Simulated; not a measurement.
# InPH4O (SMILES O[PH][InH2]) at wB97M-V/def2-SVPD (core potential)

Aim: the energy change on altering one bond length of InPH4O at wB97M-V/def2-SVPD (core potential), from 2 runs. 

The calculation is run with an electronic-structure code.

53 further runs of the same task are left out: 53 set aside as unsound or not needed. Runs told in other sessions of the task aren't counted.

### 1 Starting point

The species is InPH4O (7 atoms), meant as a singlet with charge 0. As SMILES, `O[PH][InH2]`. The coordinates come from a PBE0-D4/def2-TZVP relaxation. This is one conformer, not always the lowest.

Bond lengths: O1–P2 1.670 Å, P2–In3 2.503 Å, O1–H4 0.960 Å, P2–H5 1.430 Å, In3–H6 1.723 Å, In3–H7 1.728 Å. Angles: O1–P2–In3 100.9°, O1–P2–H5 100.1°, In3–P2–H5 92.3°, P2–O1–H4 109.0°, P2–In3–H6 120.5°, P2–In3–H7 117.4°, H6–In3–H7 122.0°.

### 2 The energy at wB97M-V/def2-SVPD (core potential)

The input, input.yaml:

```yaml
crystal:
  periodic: [false, false, false]
  atoms:
    - {symbol: O, position_ang: [-1.844500, 0.146900, 0.079200]}
    - {symbol: P, position_ang: [-0.622800, -0.370000, -0.935500]}
    - {symbol: In, position_ang: [1.396900, 0.365900, 0.345900]}
    - {symbol: H, position_ang: [-2.634300, 0.311800, -0.441900]}
    - {symbol: H, position_ang: [-0.483700, -1.722100, -0.492200]}
    - {symbol: H, position_ang: [1.278200, 1.623200, 1.518000]}
    - {symbol: H, position_ang: [2.910100, -0.355700, -0.073500]}
basis:
  gaussian: {orbitals: def2-SVPD}
hamiltonian: {xc: {name: wB97M-V}}
accuracy: high
output: {orbitals: {seedname: orbitals}}
```

Run with:

```sh
$ dft run input.yaml --threads 1 --pin off --max-ram 3480MiB --events-out events.jsonl --progress --plain --runs-dir runs
```

Output:

```text
Warning: RAYON_NUM_THREADS=1 ignored (pool sized by the plan → 1); use --threads N
Functional definition: wB97M-V
  name "wB97M-V"
  parameter omega = 0.3/bohr
  parameter cx = 0.15
  parameter cx01 = 1.007
  parameter cx10 = 0.259
  parameter css00 = 0.443
  parameter css04 = -1.437
  parameter css10 = -4.535
  parameter css20 = -3.390
  parameter css43 = 4.278
  parameter cos00 = 1.000
  parameter cos10 = 1.358
  parameter cos20 = 2.924
  parameter cos21 = -8.812
  parameter cos60 = -1.390
  parameter cos61 = 9.142
  parameter b = 6.0
  parameter c = 0.01
  gx(w, u) = 1 - cx + cx01*u + cx10*w
  gss(w, u) = css00 + css04*u^4 + css10*w + css20*w^2 + css43*w^4*u^3
  gos(w, u) = cos00 + cos10*w + (cos20 + cos21*u)*w^2 + (cos60 + cos61*u)*w^6
  exchange = spin_sum(e_x_unif_sr(omega)*gx(b97_w, b97_u_x)) + cx*exact_x_sr(omega) + exact_x_lr(omega)
  correlation = spin_sum(e_c_pw_mod_same_spin*gss(b97_w, b97_u_same))
      + integral(e_c_pw_mod_opposite_spin*gos(b97_w_opposite, b97_u_opposite)) + vv10(b, c)
2372 factors; integrals over basis functions are off by at most 3.2e-9 eV
575 factors; integrals over basis functions are off by at most 1.7e-9 eV
mean field evaluation 1: about -16563.8605 eV, gradient 4.1e1 eV
mean field evaluation 2: about -16562.7753 eV, gradient 4.9e1 eV
mean field evaluation 4: about -16566.9845 eV, gradient 8.5e-1 eV
mean field evaluation 8: about -16567.0423 eV, gradient 4.1e-2 eV
mean field evaluation 16: about -16567.0423 eV, gradient 8.4e-5 eV
mean field -16567.04230471 eV, -608.8275751534 hartree, gradient 9.3e-8 eV, S^2 0.000000; 0 other end points of the search recorded, 0 dependent functions left out
reference -16567.04231065 eV, -608.8275753717 hartree; 24, 24 occupied and 87, 87 virtual orbitals, 2372 factors
Total energy: -16567.04231065 eV, -608.8275753717 hartree
```

Run time: 2 min. Hardware: 1 thread of Arm Neoverse V1, shared host; peak memory 0.78 GiB.

### 3 The distorted shape at the same level

The input, job.yaml:

```yaml
crystal:
  periodic: [false, false, false]
  atoms:
    - symbol: O
      position_ang: [-1.725990, 0.122157, 0.157391]
    - symbol: P
      position_ang: [-0.504290, -0.394743, -0.857309]
    - symbol: In
      position_ang: [1.515410, 0.341157, 0.424091]
    - symbol: H
      position_ang: [-2.634300, 0.311800, -0.441900]
    - symbol: H
      position_ang: [-0.365190, -1.746843, -0.414009]
    - symbol: H
      position_ang: [1.396710, 1.598457, 1.596191]
    - symbol: H
      position_ang: [3.028610, -0.380443, 0.004691]
basis:
  gaussian:
    orbitals: def2-SVPD
hamiltonian:
  xc: {name: wB97M-V}
accuracy: high
output: {orbitals: {seedname: orbitals}}
```

Run with:

```sh
$ dft run job.yaml --threads 1 --pin off --max-ram 3480MiB --events-out events.jsonl --progress --plain --runs-dir runs
```

Output:

```text
Warning: RAYON_NUM_THREADS=1 ignored (pool sized by the plan → 1); use --threads N
[... 19 set-up lines as earlier in the session ...]
  gx(w, u) = 1 - cx + cx01*u + cx10*w
  gss(w, u) = css00 + css04*u^4 + css10*w + css20*w^2 + css43*w^4*u^3
  gos(w, u) = cos00 + cos10*w + (cos20 + cos21*u)*w^2 + (cos60 + cos61*u)*w^6
[... 2 set-up lines as earlier in the session ...]
      + integral(e_c_pw_mod_opposite_spin*gos(b97_w_opposite, b97_u_opposite)) + vv10(b, c)
2379 factors; integrals over basis functions are off by at most 3.2e-9 eV
577 factors; integrals over basis functions are off by at most 1.7e-9 eV
mean field evaluation 1: about -16563.5220 eV, gradient 4.0e1 eV
mean field evaluation 2: about -16562.0273 eV, gradient 5.1e1 eV
mean field evaluation 4: about -16566.6002 eV, gradient 8.7e-1 eV
mean field evaluation 8: about -16566.6559 eV, gradient 4.7e-2 eV
mean field evaluation 16: about -16566.6559 eV, gradient 1.4e-4 eV
mean field -16566.65588212 eV, -608.8133743853 hartree, gradient 6.7e-8 eV, S^2 0.000000; 0 other end points of the search recorded, 0 dependent functions left out
reference -16566.65588807 eV, -608.8133746041 hartree; 24, 24 occupied and 87, 87 virtual orbitals, 2379 factors
Total energy: -16566.65588807 eV, -608.8133746041 hartree
```

It took 2 min on 1 thread of Arm Neoverse V1, shared host; peak memory 0.78 GiB.

### 4 Results

At wB97M-V/def2-SVPD (core potential):

| quantity | value |
| --- | --- |
| first shape: total energy | -608.82758 Eh |
| first shape: HOMO energy | -8.59 eV |
| first shape: LUMO energy | -0.24 eV |
| first shape: HOMO–LUMO gap | 8.35 eV |
| distorted shape: total energy | -608.81337 Eh |
| distorted shape: HOMO energy | -8.52 eV |
| distorted shape: LUMO energy | -0.22 eV |
| distorted shape: HOMO–LUMO gap | 8.30 eV |
| energy change with the O1–H4 bond stretched from 0.960 to 1.105 Å | 0.386 eV |

In words: With the O1–H4 bond stretched from 0.960 to 1.105 Å the energy rises by 0.39 eV (37.3 kJ/mol). The first shape isn't relaxed at this level, so the change isn't measured from a minimum.
